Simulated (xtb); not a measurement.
# C2H5BO (SMILES OC1BC1), step by step

Aim: a geometry optimisation (singlet C2H5BO, GFN2-xTB), then a geometry optimisation (singlet AlHSClF, GFN2-xTB), then a geometry optimisation (singlet C2H6AlBClFOS, GFN2-xTB) of C2H5BO and its partners. 

The results are computed with xtb 6.7.1.

## 1. The structure to begin with

C2H5BO: 9 atoms, total charge 0, spin state singlet. As SMILES, `OC1BC1`. The coordinates come from a GFN2-xTB relaxation. This is one conformer, not always the lowest. The run starts from this shape.

Bond lengths: O1–C2 1.410 Å, C2–B3 1.548 Å, C2–C4 1.530 Å, B3–C4 1.535 Å, O1–H5 0.965 Å, C2–H6 1.093 Å, B3–H7 1.152 Å, C4–H8 1.084 Å, C4–H9 1.081 Å. Some angles: O1–C2–B3 121.2°, O1–C2–C4 119.5°, B3–C2–C4 59.8°, C2–B3–C4 59.5°, C2–C4–B3 60.7°, O1–C2–H6 111.9°, B3–C2–H6 120.5°, C4–C2–H6 114.4°, C2–O1–H5 108.8°, C2–B3–H7 150.0°.

## 2. A structure relaxation at GFN2-xTB (run 1)

Contents of coord:

```
$coord
     -0.743456051950      1.621120453271     -2.672582966274  o
      0.271326876974      1.132399482921     -0.258627917416  c
      2.129853623282     -1.083020939284      0.182585338161  b
     -0.584662365698     -1.214904925522      1.194722650511  c
     -2.476240421926      2.159730193312     -2.484611908658  h
      0.393308698318      2.845946440948      0.887226415512  h
      4.029803166242     -2.061936866363     -0.232757566770  h
     -1.904050248650     -2.455529023600      0.235932306660  h
     -1.115864379330     -0.943823712944      3.148113648275  h
$end
```

Run with:

```bash
$ xtb coord --gfn 2 --opt tight > out.txt 2> xtb.err
```

The log of the run:

```text
* xtb version 6.7.1
[...]
          :  # basis functions                  21          :
[...]
          :  # electrons                        22          :
[...]
          :  Hamiltonian                  GFN2-xTB          :
[...]
          :  net charge                          0          :
          :  unpaired electrons                  0          :
[...]
   *** convergence criteria satisfied after 12 iterations ***
[...]
   *** GEOMETRY OPTIMIZATION CONVERGED AFTER 1 ITERATIONS ***
[...]
   *** convergence criteria satisfied after 3 iterations ***
[...]
         ::                     SUMMARY                     ::
         :::::::::::::::::::::::::::::::::::::::::::::::::::::
         :: total energy             -12.051250506124 Eh    ::
         :: gradient norm              0.000725613249 Eh/a0 ::
         :: HOMO-LUMO gap              3.225762294684 eV    ::
         ::.................................................::
         :: SCC energy               -12.184444650792 Eh    ::
         :: -> isotropic ES            0.045357155169 Eh    ::
         :: -> anisotropic ES          0.002781448359 Eh    ::
         :: -> anisotropic XC          0.001061434791 Eh    ::
         :: -> dispersion             -0.003293231005 Eh    ::
         :: repulsion energy           0.133194144668 Eh    ::
         :: add. restraining           0.000000000000 Eh    ::
         :: total charge              -0.000000000000 e     ::
         :::::::::::::::::::::::::::::::::::::::::::::::::::::
[...]
          | TOTAL ENERGY              -12.051250506124 Eh   |
          | GRADIENT NORM               0.000725613249 Eh/α |
          | HOMO-LUMO GAP               3.225762294684 eV   |
           -------------------------------------------------
[...]
```

Standard error:

```text
normal termination of xtb
```

Wall time 0.033 s (1 thread of Intel Xeon 6975P-C (Granite Rapids), shared host).

## 3. AlHSClF: a structure relaxation at GFN2-xTB (run 2)

Contents of coord:

```
$coord
     -2.031077638748     -2.895627340764      2.116493259581  f
     -0.821086001150     -0.696742022150      0.307269467864  al
      3.039057553623      0.431046529027      0.951477103749  s
     -3.037734745336      0.899887580547     -2.509556293503  cl
      2.944760220004      2.122351410567     -0.944107171863  h
$end
```

Run with:

```bash
$ xtb -o tight -c 0 -- coord > out.txt 2> xtb.err
```

The log of the run:

```text
* xtb version 6.7.1
[...]
          :  # basis functions                  35          :
[...]
          :  # electrons                        24          :
[...]
          :  Hamiltonian                  GFN2-xTB          :
[...]
          :  net charge                          0          :
          :  unpaired electrons                  0          :
[...]
   *** convergence criteria satisfied after 16 iterations ***
[...]
   *** GEOMETRY OPTIMIZATION CONVERGED AFTER 9 ITERATIONS ***
[...]
   *** convergence criteria satisfied after 3 iterations ***
[...]
         ::                     SUMMARY                     ::
         :::::::::::::::::::::::::::::::::::::::::::::::::::::
         :: total energy             -14.296268002721 Eh    ::
         :: gradient norm              0.000081671039 Eh/a0 ::
         :: HOMO-LUMO gap              3.640574060914 eV    ::
         ::.................................................::
         :: SCC energy               -14.342670138791 Eh    ::
         :: -> isotropic ES            0.053212600411 Eh    ::
         :: -> anisotropic ES          0.000409771678 Eh    ::
         :: -> anisotropic XC         -0.002803265668 Eh    ::
         :: -> dispersion             -0.003082765059 Eh    ::
         :: repulsion energy           0.046402136070 Eh    ::
         :: add. restraining           0.000000000000 Eh    ::
         :: total charge               0.000000000000 e     ::
         :::::::::::::::::::::::::::::::::::::::::::::::::::::
[...]
          | TOTAL ENERGY              -14.296268002721 Eh   |
          | GRADIENT NORM               0.000081671039 Eh/α |
          | HOMO-LUMO GAP               3.640574060914 eV   |
           -------------------------------------------------
[...]
```

Standard error:

```text
normal termination of xtb
```

It took 0.058 s on 1 thread of Intel Xeon 6975P-C (Granite Rapids), shared host.

The path in brief:

```
step  energy from the first frame kept (eV)
   0                                 0.0000
   1                                -0.0295
   2                                -0.0323
   3                                -0.0329
   4                                -0.0322
   5                                -0.0329
   6                                -0.0330
   7                                -0.0330
   8                                -0.0330
```

After the run. Bond lengths: F1–Al2 1.649 Å, Al2–S3 2.186 Å, Al2–Cl4 2.024 Å, S3–H5 1.330 Å. Angles: F1–Al2–S3 116.3°, F1–Al2–Cl4 120.3°, S3–Al2–Cl4 123.4°, Al2–S3–H5 92.9°.

## 4. C2H6AlBClFOS: a geometry optimisation at GFN2-xTB (run 3)

Contents of coord:

```
$coord
     -0.743456051950      1.621120453271     -2.672582966274  o
      0.271326876974      1.132399482921     -0.258627917416  c
      2.129853623282     -1.083020939284      0.182585338161  b
     -0.584662365698     -1.214904925522      1.194722650511  c
     -2.476240421926      2.159730193312     -2.484611908658  h
      0.393308698318      2.845946440948      0.887226415512  h
      4.029803166242     -2.061936866363     -0.232757566770  h
     -1.904050248650     -2.455529023600      0.235932306660  h
     -1.115864379330     -0.943823712944      3.148113648275  h
     -7.333724733493      3.671284325878     -1.351910069557  f
     -7.110491386391      1.262148078638      0.576479851578  al
     -6.383646027076      1.998309787747      4.515689547406  s
     -7.534186880793     -2.371833053540     -0.841948577566  cl
     -6.410102192821     -0.483410839941      5.066147870248  h
$end
```

Run with:

```bash
$ xtb coord --gfn 2 -o tight -P 1 > out.txt 2> xtb.err
```

The log of the run:

```text
* xtb version 6.7.1
[...]
          :  # basis functions                  56          :
[...]
          :  # electrons                        46          :
[...]
          :  Hamiltonian                  GFN2-xTB          :
[...]
          :  net charge                          0          :
          :  unpaired electrons                  0          :
[...]
   *** convergence criteria satisfied after 16 iterations ***
[...]
   *** GEOMETRY OPTIMIZATION CONVERGED AFTER 68 ITERATIONS ***
[...]
   *** convergence criteria satisfied after 3 iterations ***
[...]
         ::                     SUMMARY                     ::
         :::::::::::::::::::::::::::::::::::::::::::::::::::::
         :: total energy             -26.397298018933 Eh    ::
         :: gradient norm              0.000179903444 Eh/a0 ::
         :: HOMO-LUMO gap              1.873101645048 eV    ::
         ::.................................................::
         :: SCC energy               -26.573700605698 Eh    ::
         :: -> isotropic ES            0.105953534051 Eh    ::
         :: -> anisotropic ES          0.001426712373 Eh    ::
         :: -> anisotropic XC          0.001802679844 Eh    ::
         :: -> dispersion             -0.010994357017 Eh    ::
         :: repulsion energy           0.176402586766 Eh    ::
         :: add. restraining           0.000000000000 Eh    ::
         :: total charge               0.000000000000 e     ::
         :::::::::::::::::::::::::::::::::::::::::::::::::::::
[...]
          | TOTAL ENERGY              -26.397298018933 Eh   |
          | GRADIENT NORM               0.000179903444 Eh/α |
          | HOMO-LUMO GAP               1.873101645048 eV   |
           -------------------------------------------------
[...]
```

Standard error:

```text
normal termination of xtb
```

Wall time 0.62 s (1 thread of Intel Xeon 6975P-C (Granite Rapids), shared host).

Steps, from the record of the run:

```
step  energy from the first frame kept (eV)
   0                                 0.0000
   3                                -0.0947
   6                                -0.1634
   9                                -0.1875
  12                                -0.2328
  15                                -0.3249
  18                                -0.6335
  21                                -0.8340
  24                                -0.9864
  27                                -1.0686
  30                                -1.1021
  33                                -1.1246
  36                                -1.1280
  39                                -1.1380
  42                                -1.1451
  45                                -1.1493
  48                                -1.1516
  51                                -1.1543
  54                                -1.1553
  57                                -1.1563
  60                                -1.1566
  63                                -1.1569
  66                                -1.1570
  67                                -1.1571
```

After the run. Bond lengths: O1–C2 1.434 Å, C2–B3 1.555 Å, C2–C4 1.515 Å, B3–C4 1.524 Å, O1–Al11 1.913 Å, F10–Al11 1.673 Å, Al11–S12 2.220 Å, Al11–Cl13 2.060 Å, O1–H5 0.965 Å, C2–H6 1.087 Å, B3–H7 1.150 Å, C4–H8 1.087 Å, C4–H9 1.079 Å, S12–H14 1.325 Å. Some angles: O1–C2–B3 120.6°, O1–C2–C4 115.2°, B3–C2–C4 59.5°, C2–O1–Al11 135.9°, C2–B3–C4 58.9°, C2–C4–B3 61.5°, O1–Al11–F10 88.8°, O1–Al11–S12 103.1°, O1–Al11–Cl13 108.5°, F10–Al11–S12 117.7°.

## 5. Summary of results

| quantity | value |
| --- | --- |
| run 1, GFN2-xTB: total energy at the end | -12.05125 Eh |
| run 1, GFN2-xTB: dipole moment | 2.08 D |
| run 1, GFN2-xTB: HOMO energy | -10.34 eV |
| run 1, GFN2-xTB: LUMO energy | -7.12 eV |
| run 1, GFN2-xTB: HOMO–LUMO gap | 3.23 eV |
| run 1, GFN2-xTB: dispersion energy | -8.65 kJ/mol |
| run 1, GFN2-xTB: mean polarisability (D4 model) | 38.8 bohr³ |
| AlHSClF: total energy at the end | -14.29627 Eh |
| AlHSClF: dipole moment | 2.38 D |
| AlHSClF: HOMO energy | -11.34 eV |
| AlHSClF: LUMO energy | -7.70 eV |
| AlHSClF: HOMO–LUMO gap | 3.64 eV |
| AlHSClF: dispersion energy | -8.09 kJ/mol |
| AlHSClF: mean polarisability (D4 model) | 64.8 bohr³ |
| C2H6AlBClFOS: total energy at the end | -26.39730 Eh |
| C2H6AlBClFOS: dipole moment | 5.94 D |
| C2H6AlBClFOS: HOMO energy | -10.10 eV |
| C2H6AlBClFOS: LUMO energy | -8.22 eV |
| C2H6AlBClFOS: HOMO–LUMO gap | 1.87 eV |
| C2H6AlBClFOS: dispersion energy | -28.87 kJ/mol |
| C2H6AlBClFOS: mean polarisability (D4 model) | 99.6 bohr³ |

**Reading.** Mulliken charges (run 1, GFN2-xTB) run from -0.45 on O1 to +0.28 on H5. The optimisation (AlHSClF) took 9 steps and changed the energy by -0.033 eV. The optimisation (C2H6AlBClFOS) took 68 steps and changed the energy by -1.157 eV. Bonds broke or formed on the way. Mulliken charges (C2H6AlBClFOS) run from -0.38 on S12 to +0.44 on Al11.
